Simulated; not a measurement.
# FH3OSSi, SMILES O[SiH](F)S: an atomisation energy

Computed with the Python package of the program (0.2.0).

Typed at the interpreter:
```pycon
>>> from collections import Counter
>>> import dft as az
>>> BASIS = "cc-pVTZ"
>>> METHOD = "mp2"
>>> def total_energy(molecule, charge=0, unpaired=0):
...     calc = molecule.calculation().basis(gaussian=BASIS).correlation(METHOD)
...     if charge:
...         calc = calc.charge(charge)
...     if unpaired:
...         calc = calc.spin("collinear", total=unpaired)
...     report = calc.run(threads=1).report
...     if report["published_state_doubts"]:
...         print("  doubts:", report["published_state_doubts"])
...     return report["free_energy_ev"]
...
>>> geometry_ang = [
...     ("O", [-1.2755, 0.9794, -0.2691]),
...     ("Si", [-0.0309, 0.2274, 0.364]),
...     ("F", [1.2455, 1.104, 0.0475]),
...     ("S", [0.2262, -1.6132, -0.6683]),
...     ("H", [-1.2463, 1.185, -1.2496]),
...     ("H", [-0.1921, 0.0307, 1.8175]),
...     ("H", [1.3343, -1.9813, -0.0876]),
... ]
>>> mol = az.Crystal.molecule()
>>> for symbol, xyz in geometry_ang:
...     mol = mol.atom(symbol, xyz)
...
>>> # unpaired electrons of the ground-state atoms
>>> unpaired = {"O": 2, "Si": 2, "F": 1, "S": 2, "H": 1}
>>> counts = Counter(site.symbol for site in mol.cartesian_sites)
>>> atom_energy = {s: total_energy(az.Crystal.molecule().atom(s, (0, 0, 0)), 0, unpaired[s]) for s in counts}
>>> whole = total_energy(mol, 0, 0)
>>> for s, e in atom_energy.items():
...     print(f"{s:2s} x{counts[s]}  {e:14.5f} eV")
...
O  x1     -2039.62679 eV
Si x1     -7861.70972 eV
F  x1     -2710.39992 eV
S  x1    -10819.94927 eV
H  x3       -13.60052 eV
>>> print(f"FH3OSSi: {whole:.5f} eV")
FH3OSSi: -23498.46681 eV
>>> split = sum(counts[s] * e for s, e in atom_energy.items()) - whole
>>> print(f"atomisation energy (no zero-point term): {23.060548 * split:.1f} kcal/mol, {split / sum(counts.values()):.3f} eV an atom")
atomisation energy (no zero-point term): 599.1 kcal/mol, 3.711 eV an atom
```

599.1 kcal/mol from the electronic energies, without the zero-point term.

Reading the output:
- The settings weren't tested for convergence.
- The geometry is a force-field or estimated start, not a minimum of this method, and the basis set is short of its limit. All parts are taken at fixed geometry, without zero-point energy.
- For Al to Cl the sets with a tight d function, cc-pV(X+d)Z, are usual.
- Hardware and time: 4.7 s on 1 thread of Arm Neoverse V1 (shared host), peak memory 0.35 GiB.
